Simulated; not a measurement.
# Sn2PW3: a trial structure relaxed, part 3 of 4

Aim: relax a trial structure of Sn2PW3 and see where it ends.

DFT PBE, scalar-relativistic, plane waves, PAW. Earlier steps stand in the parts before.

### 4 Another rough relaxation

The end of the coarse run is made exact in the group found at a tolerance of 0.06 Å and reduced to its primitive cell.

input.yaml reads:

```yaml
crystal:
  lattice:
    - [5.393995578, 0.0, 0.0]
    - [-2.696997789, 4.6713371985, 0.0]
    - [0.0, 0.0, 4.8654690429]
  atoms:
    - { symbol: Sn, position: [0.3333333333, 0.6666666667, 0.5] }
    - { symbol: Sn, position: [0.6666666667, 0.3333333333, 0.5] }
    - { symbol: P, position: [0.0, 0.0, 0.0] }
    - { symbol: W, position: [0.5, 0.5, 0.0] }
    - { symbol: W, position: [0.5, 0.0, 0.0] }
    - { symbol: W, position: [0.0, 0.5, 0.0] }
basis:
  ecutwfc: 420
kpoints:
  mp_grid: { grid: [6, 6, 4] }
hamiltonian:
  xc: pbe
scf:
  occupations: { method: gaussian, width: 0.1 }
  lower_state_search: "off"
output:
  forces: true
  stress: true
  eigenvalues: true
relax:
  adjacent_minimum: "off"
  f_tol: 0.04
  max_steps: 70
  cell: { stress_tol: 0.4 }
```

The run is started by

```sh
$ dft run input.yaml --threads 1 --pin off --max-ram 2560MiB --backend cpu --events-out ev --progress --plain --runs-dir out
```

What it wrote:

```text
Warning: RAYON_NUM_THREADS=1 ignored (pool sized by the plan → 1); use --threads N
Engine: dft, aarch64-unknown-linux-gnu
Pseudopotentials: kind: paw
Pseudopotential: Sn, paw, valence charge 14, recommended cutoff 420 eV (normal), Sn.paw
Pseudopotential: P, paw, valence charge 5, recommended cutoff 420 eV (normal), P.paw
Pseudopotential: W, paw, valence charge 14, recommended cutoff 420 eV (normal), W.paw
Functional definition: PBE
  parameter kappa = 0.804
  parameter beta = 0.06672455060314922
  exchange = pbe_x(kappa = kappa, mu = beta*pi^2/3)
  correlation = pbe_c(beta = beta)
Crystal: 6 atoms, lattice volume = 122.596 Å³
Basis set: ecut = 420 eV, 2375 PW (Γ), exchange–correlation on 80×80×72 points (8 copies of the dense FFT grid, shifted against one another)
Bands: 45, of which v1, the nominal top of the filled ones, is band 38 counted from 1 (37 counted from 0)
Symmetry: 24 space group operations
Space group: P6/mmm (ITA 191), of the structure as read, at distance tolerance 5.0e-5 Å
k-points: 21 of 144
Non-local potential: Sn, projectors of the file, l = 0: 2, l = 1: 2, l = 2: 2, l = 3: 2
Non-local potential: P, projectors of the file, l = 0: 2, l = 1: 2, l = 2: 2
Non-local potential: W, projectors of the file, l = 0: 3, l = 1: 2, l = 2: 2, l = 3: 1
PAW form: soft (Blöchl's): semilocal exchange-correlation on the pseudo side does not see the compensation charge
PAW one-centre angular grid: Sn, 590 points (default); XC on 64 Gauss nodes
PAW one-centre angular grid: P, 110 points (default); XC on 64 Gauss nodes
PAW one-centre angular grid: W, 590 points (default); XC on 64 Gauss nodes
Initial density: superposition of atomic densities (neutral atoms: chi_scale 0, normalization atom), corrected by the library's trained network
Initial wavefunctions: pseudopotential atomic-orbital guess
Functional: x = pbe(κ = 0.804, μ = 0.2195149727645171), c = pbe(β = 0.06672455060314922)
SCF iter   1: F=—  HF=-43956.150170 eV  |F-HF|=—  |Δ(HF+E_count)|=         —  Δρ=6.89e-3  dr2=4.76e-2  ethr=1.77e-3  ⟨swp⟩=6.3  Hψ=3548  notcnv=0
preconditioner: auto → LDOS  [metal: Δε(μ)=0.063 eV  Ē_g=12.620 eV  σ=0.100 eV  W_gap=0.33  n_scr=26 (ndim 8)  ℏωp=23.9 eV  f_vac=0.038  D(μ)=4.67/eV (n_scr^D=28)  β→1.0]
SCF iter   2: F=—  HF=-43956.142202 eV  |F-HF|=—  |Δ(HF+E_count)|=   7.97e-3  Δρ=1.74e-3  dr2=3.44e-3  ethr=6.34e-5  ⟨swp⟩=2.8  Hψ=1899  notcnv=0
SCF iter   3: F=—  HF=-43956.141493 eV  |F-HF|=—  |Δ(HF+E_count)|=   7.09e-4  Δρ=4.46e-4  dr2=2.39e-4  ethr=4.59e-6  ⟨swp⟩=2.0  Hψ=1453  notcnv=0
SCF iter   4: F=—  HF=-43956.141431 eV  |F-HF|=—  |Δ(HF+E_count)|=   6.23e-5  Δρ=1.07e-4  dr2=1.77e-5  ethr=3.18e-7  ⟨swp⟩=2.0  Hψ=1442  notcnv=0
SCF iter   5: F=—  HF=-43956.141427 eV  |F-HF|=—  |Δ(HF+E_count)|=   3.61e-6  Δρ=2.85e-5  dr2=9.10e-7  ethr=2.36e-8  ⟨swp⟩=2.0  Hψ=1454  notcnv=0
SCF iter   6: F=-43956.141428 eV  HF=-43956.141428 eV  |F-HF|=3.00e-8  |Δ(HF+E_count)|=   5.97e-7  Δρ=6.50e-6  dr2=5.24e-8  ethr=1.33e-10  ⟨swp⟩=10.1  Hψ=4483  notcnv=0
SCF 1 converged in 6 iterations: F = -43956.141428 eV  dr2 = 5.24e-8
relax step   1: F+E_penalty+E_count = -43956.14142768 eV  Δ(F+E_penalty+E_count) = +0.000e0 eV  max|allowed force component| = 5.474e-17 eV/Å  Δτ_max = 0.0000 Å  P = -0.694 GPa  Ω = 122.596 Å³  (6 SCF iters, dr2 threshold 1.00e-7 eV, accepted)
Crystal: 6 atoms, lattice volume = 121.580 Å³
Basis set: ecut = 420 eV, 2351 PW (Γ), exchange–correlation on 80×80×72 points (8 copies of the dense FFT grid, shifted against one another)
Initial density: handed on by an earlier stage of this run
Initial wavefunctions: those handed on with the density
iter 1 solved again at ethr=8.58e-6 eV; its pass at ethr=3.10e-3 eV (dr2=6.43e-3 eV) is discarded
SCF iter   1: F=—  HF=-43956.142690 eV  |F-HF|=—  |Δ(HF+E_count)|=         —  Δρ=1.89e-3  dr2=6.91e-3  ethr=8.58e-6  ⟨swp⟩=2.0  Hψ=5032  notcnv=0
preconditioner: auto → LDOS  [metal: Δε(μ)=0.033 eV  Ē_g=12.673 eV  σ=0.100 eV  W_gap=0.18  n_scr=26 (ndim 8)  ℏωp=24.0 eV  f_vac=0.036  D(μ)=4.62/eV (n_scr^D=28)  β→1.0]
SCF iter   2: F=—  HF=-43956.140875 eV  |F-HF|=—  |Δ(HF+E_count)|=   1.82e-3  Δρ=8.84e-4  dr2=7.16e-4  ethr=8.58e-6  ⟨swp⟩=3.0  Hψ=1726  notcnv=0
SCF iter   3: F=—  HF=-43956.140683 eV  |F-HF|=—  |Δ(HF+E_count)|=   1.92e-4  Δρ=1.48e-4  dr2=2.59e-5  ethr=9.55e-7  ⟨swp⟩=2.0  Hψ=1713  notcnv=0
SCF iter   4: F=—  HF=-43956.140665 eV  |F-HF|=—  |Δ(HF+E_count)|=   1.89e-5  Δρ=3.99e-5  dr2=2.61e-6  ethr=3.45e-8  ⟨swp⟩=2.0  Hψ=1479  notcnv=0
SCF iter   5: F=-43956.140665 eV  HF=-43956.140665 eV  |F-HF|=3.83e-8  |Δ(HF+E_count)|=   1.36e-7  Δρ=1.16e-5  dr2=1.58e-7  ethr=8.00e-10  ⟨swp⟩=7.3  Hψ=4184  notcnv=0
SCF 2 converged in 5 iterations: F = -43956.140665 eV  dr2 = 1.58e-7
relax step   2: F+E_penalty+E_count = -43956.14066469 eV  Δ(F+E_penalty+E_count) = +7.630e-4 eV  max|allowed force component| = 2.698e-17 eV/Å  Δτ_max = 0.0000 Å  P = +1.084 GPa  Ω = 121.580 Å³  energy of the carried Pulay correction = +3.494e-4 eV  (5 SCF iters, dr2 threshold 6.00e-7 eV, rejected (line search))
Crystal: 6 atoms, lattice volume = 122.293 Å³
Basis set: ecut = 420 eV, 2363 PW (Γ), exchange–correlation on 80×80×72 points (8 copies of the dense FFT grid, shifted against one another)
iter 1 solved again at ethr=2.76e-6 eV; its pass at ethr=3.10e-3 eV (dr2=2.07e-3 eV) is discarded
SCF iter   1: F=—  HF=-43956.148266 eV  |F-HF|=—  |Δ(HF+E_count)|=         —  Δρ=1.11e-3  dr2=2.48e-3  ethr=2.76e-6  ⟨swp⟩=3.0  Hψ=4627  notcnv=0
preconditioner: auto → LDOS  [metal: Δε(μ)=0.019 eV  Ē_g=12.650 eV  σ=0.100 eV  W_gap=0.11  n_scr=26 (ndim 8)  ℏωp=24.0 eV  f_vac=0.037  D(μ)=4.60/eV (n_scr^D=28)  β→1.0]
SCF iter   2: F=—  HF=-43956.147627 eV  |F-HF|=—  |Δ(HF+E_count)|=   6.38e-4  Δρ=5.08e-4  dr2=2.42e-4  ethr=2.76e-6  ⟨swp⟩=3.0  Hψ=1704  notcnv=0
SCF iter   3: F=—  HF=-43956.147561 eV  |F-HF|=—  |Δ(HF+E_count)|=   6.65e-5  Δρ=8.75e-5  dr2=8.70e-6  ethr=3.23e-7  ⟨swp⟩=2.0  Hψ=1707  notcnv=0
SCF iter   4: F=—  HF=-43956.147555 eV  |F-HF|=—  |Δ(HF+E_count)|=   6.24e-6  Δρ=2.20e-5  dr2=8.15e-7  ethr=1.16e-8  ⟨swp⟩=2.0  Hψ=1483  notcnv=0
SCF iter   5: F=—  HF=-43956.147556 eV  |F-HF|=—  |Δ(HF+E_count)|=   1.31e-6  Δρ=6.76e-6  dr2=5.58e-8  ethr=1.09e-9  ⟨swp⟩=2.0  Hψ=1488  notcnv=0
SCF iter   6: F=-43956.147556 eV  HF=-43956.147556 eV  |F-HF|=5.46e-10  |Δ(HF+E_count)|=   1.09e-8  Δρ=1.48e-6  dr2=2.91e-9  ethr=5.12e-12  ⟨swp⟩=4.8  Hψ=4272  notcnv=0
SCF 3 converged in 6 iterations: F = -43956.147556 eV  dr2 = 2.91e-9
relax step   3: F+E_penalty+E_count = -43956.14755603 eV  Δ(F+E_penalty+E_count) = -6.128e-3 eV  max|allowed force component| = 2.698e-17 eV/Å  Δτ_max = 0.0000 Å  P = -0.120 GPa  Ω = 122.293 Å³  energy of the carried Pulay correction = +1.044e-4 eV  (6 SCF iters, accepted)
Basis set: ecut = 420 eV, 2363 PW (Γ), exchange–correlation on 72×72×72 points (8 copies of the dense FFT grid, shifted against one another)
Initial wavefunctions: pseudopotential atomic-orbital guess (no wavefunctions were taken with the density)
iter 1 solved again at ethr=5.02e-8 eV; its pass at ethr=3.10e-3 eV (dr2=3.77e-5 eV) is discarded
SCF iter   1: F=—  HF=-43956.147423 eV  |F-HF|=—  |Δ(HF+E_count)|=         —  Δρ=3.48e-5  dr2=5.12e-8  ethr=5.02e-8  ⟨swp⟩=4.4  Hψ=6655  notcnv=0
preconditioner: auto → LDOS  [metal: Δε(μ)=0.033 eV  Ē_g=12.637 eV  σ=0.100 eV  W_gap=0.18  n_scr=26 (ndim 8)  ℏωp=24.0 eV  f_vac=0.037  D(μ)=4.64/eV (n_scr^D=28)  β→1.0]
SCF iter   2: F=—  HF=-43956.147437 eV  |F-HF|=—  |Δ(HF+E_count)|=   1.43e-5  Δρ=1.86e-6  dr2=2.33e-9  ethr=5.12e-12  ⟨swp⟩=6.5  Hψ=5456  notcnv=0
SCF iter   3: F=-43956.147437 eV  HF=-43956.147437 eV  |F-HF|=4.51e-10  |Δ(HF+E_count)|=  7.79e-10  Δρ=7.54e-7  dr2=5.67e-10  ethr=3.10e-12  ⟨swp⟩=2.7  Hψ=3399  notcnv=0
SCF 4 converged in 3 iterations: F = -43956.147437 eV  dr2 = 5.67e-10
relax step   4: F+E_penalty+E_count = -43956.14743721 eV  Δ(F+E_penalty+E_count) = +1.188e-4 eV  max|allowed force component| = 4.086e-17 eV/Å  Δτ_max = 0.0000 Å  P = -0.120 GPa  Ω = 122.293 Å³  stress off target by 2.15e-1 GPa  SCF on the basis re-selected at this cell (its energy is not comparable with the rows above)  (3 SCF iters)
basis re-selected at this cell: Δ(F+E_penalty+E_count) = +1.188e-4 eV, ΔP = -0.000 GPa vs the last step (what re-selecting the basis moved, of the pressure what is left beyond the Pulay correction that the steps carried, after the strain that the cell walked since its last selection, with what the two solves' SCF thresholds leave and, on support functions, any second-order correction that the steps lacked; it is no measure of the basis error at this ecutwfc). The dense FFT grid was sized anew with the basis: this SCF ran on 36×36×36 points, the steps before it on 40×40×36, so part of this shift can come from that change (see relax.cell in the input reference). This SCF's stress stands 2.15e-1 GPa from its target on what of the cell is left free (relax.cell.stress_tol is 4.00e-1 GPa) and its largest allowed force component is 4.09e-17 eV/Å (relax.f_tol is 4.00e-2 eV/Å): within both
SCF converged after 3 iterations
Free energy (F): -43956.147437 eV
Harris-Foulkes:  -43956.147437 eV  (|F-HF|=4.51e-10)
Internal energy: -43956.124227 eV  (E = F + TS)
E sigma→0 (E₀):  -43956.135832 eV
Entropy (-TS):   -0.023210 eV (-3.868 meV/atom)
Fermi energy:    14.971571 eV
--- Per-component energies (eV) ---
  E_band       = -592.333478
  E_kinetic    = 1798.055449
  E_local      = -5064.615970  (includes V_loc(G=0)·N_el)
  E_nonlocal   = -25.497250
  E_hartree    = 2385.759364
  E_xc         = -1625.092656
  E_vxc        = -967.048340  (∫ρ·V_xc dr)
  E_paw        = -34536.957926  (= ΣΔE_a)
  E_vpaw       = -1104.744256  (= ΣTr[D̂ρ^β])
  E_aug_tail   = -0.000168  (compensation charges beyond the density's cutoff)
  E_ewald      = -6887.775070
  E_smearing   = -0.023210  (= −TS)
  E_closure    = -0.000000  (closes the sum)
  Σ components = -43956.147437   (vs F -43956.147437, Δ=0.00e0)
--- Forces (eV/Å), atoms counted from 1 ---
  atom   1  Sn     0.00000000     0.00000000     0.00000000
  atom   2  Sn    -0.00000000    -0.00000000     0.00000000
  atom   3  P      0.00000000    -0.00000000     0.00000000
  atom   4  W      0.00000000    -0.00000000     0.00000000
  atom   5  W      0.00000000    -0.00000000     0.00000000
  atom   6  W     -0.00000000    -0.00000000     0.00000000
  max |Σ_I F_I| component: 4.63e-18 eV/Å
--- Stress (GPa, compression-positive) ---
       -0.214769       0.000000       0.000000
        0.000000      -0.214769       0.000000
        0.000000       0.000000       0.070070
  P = ⅓ Tr σ = -0.1198 GPa (-1.198 kbar)
--- Band table (eV; the first three rows and the last of 21) ---
  k-point 0: bands = ["-59.3827", "-59.2695", "-59.2695", "-24.3498", "-23.9818", "-23.9818", "-23.7448", "-23.5629", "-23.5629", "-23.3119", "-22.9805", "-22.9805", "-6.8702", "-6.8702", "-6.8260", "-6.7925", "-6.7925", "-6.7666", "-6.7666", "-6.7335", "-6.7335", "-6.6830", "2.6305", "4.7744", "9.2490", "9.4989", "9.7107", "10.0439", "10.0439", "11.2488", "11.4227", "11.4227", "11.6706", "11.6706", "12.4787", "12.4787", "14.6001", "15.6363", "16.0214", "16.0214", "16.6229", "16.9538", "16.9538", "17.1281", "17.1281"]
  k-point 1: bands = ["-59.3827", "-59.2695", "-59.2695", "-24.3487", "-23.9819", "-23.9819", "-23.7474", "-23.5626", "-23.5626", "-23.3119", "-22.9806", "-22.9806", "-6.8684", "-6.8684", "-6.8157", "-6.8051", "-6.8051", "-6.7672", "-6.7672", "-6.7280", "-6.7280", "-6.6956", "2.8165", "4.9660", "8.2309", "8.4256", "10.3854", "10.3854", "11.2687", "11.4708", "11.4708", "11.8268", "11.9157", "11.9157", "12.1170", "12.1170", "13.5898", "15.7347", "16.0110", "16.0110", "16.5498", "16.5498", "16.5774", "16.9805", "16.9805"]
  k-point 2: bands = ["-59.3827", "-59.2695", "-59.2695", "-24.3475", "-23.9820", "-23.9820", "-23.7500", "-23.5622", "-23.5622", "-23.3119", "-22.9807", "-22.9807", "-6.8658", "-6.8658", "-6.8183", "-6.8183", "-6.8055", "-6.7679", "-6.7679", "-6.7224", "-6.7224", "-6.7082", "3.0105", "5.3067", "7.4981", "7.7755", "10.6943", "10.6943", "11.3149", "11.6297", "11.6297", "11.7031", "11.7031", "12.6983", "12.6983", "12.9505", "13.9975", "14.4135", "14.4135", "15.7636", "15.9452", "16.0510", "16.0510", "16.5331", "16.9106"]
  k-point 20: bands = ["-59.3263", "-59.3263", "-59.2695", "-23.8640", "-23.8640", "-23.8495", "-23.6568", "-23.6568", "-23.5626", "-23.4769", "-23.4769", "-23.1338", "-6.9432", "-6.8618", "-6.8618", "-6.8268", "-6.7714", "-6.7714", "-6.7141", "-6.7095", "-6.7095", "-6.6857", "3.9864", "6.4961", "6.4961", "8.4397", "8.4397", "9.5204", "10.5291", "10.5291", "12.2541", "12.3677", "12.3677", "12.9550", "12.9550", "13.8588", "14.3071", "14.9968", "14.9968", "15.2416", "15.2416", "15.4266", "16.0790", "17.1304", "18.7345"]
--- Relaxed structure (3 steps of the walk, 2 accepted, 1 SCFs on fresh bases) ---
  F+E_penalty+E_count = -43956.14743721 eV   max|allowed force component| = 4.086e-17 eV/Å   (the final SCF, on the basis selected at the relaxed cell)
  cell:  # Å, volume = 122.2934 Å³
    - [5.374683124936789, 0.0, 0.0]
    - [-2.6873415624683945, 4.654612123486791, 0.0]
    - [0.0, 0.0, 4.888400844868205]
  atoms:
    - { symbol: Sn, position: [0.3333333333333333, 0.6666666666666667, 0.5] }
    - { symbol: Sn, position: [0.6666666666666667, 0.3333333333333333, 0.5] }
    - { symbol: P, position: [-9.017368657505195e-36, -1.359973310394298e-36, 0.0] }
    - { symbol: W, position: [0.5, 0.5, 0.0] }
    - { symbol: W, position: [0.5, -7.157754265233151e-38, 0.0] }
    - { symbol: W, position: [0.0, 0.5, 0.0] }
```

Wall time 30 s (1 thread of Arm Neoverse V2, shared host); peak memory 0.44 GiB.

Relaxation path:

| step | energy from step 1 (eV/cell) | largest force component (eV/Å) | pressure (GPa) | volume (Å³) |
| --- | --- | --- | --- | --- |
| 1 | 0.0000 | 0.0000 | -0.69 | 122.60 |
| 2 | 0.0008 | 0.0000 | 1.08 | 121.58 |
| 3 | -0.0061 | 0.0000 | -0.12 | 122.29 |
| 4 | -0.0060 | 0.0000 | -0.12 | 122.29 |

Step 1 is the start. Step 4 repeats the geometry before it on a plane-wave basis chosen anew for that cell, so its energy need not be comparable with the rows above. Step 2 was tried and not accepted.

|  | before | after | change |
| --- | --- | --- | --- |
| a (Å) | 5.394 | 5.375 | -0.4 % |
| b (Å) | 5.394 | 5.375 | -0.4 % |
| c (Å) | 4.865 | 4.888 | +0.5 % |
| volume (Å³/atom) | 20.43 | 20.38 | -0.2 % |
| shortest distance (Å) | 2.697 | 2.687 | -0.4 % |
| space group (0.01 Å) | P6/mmm | P6/mmm | same |

The run keeps the 24 symmetry operations of the start, so it could not have lowered the symmetry.

[end of part 3 of 4]
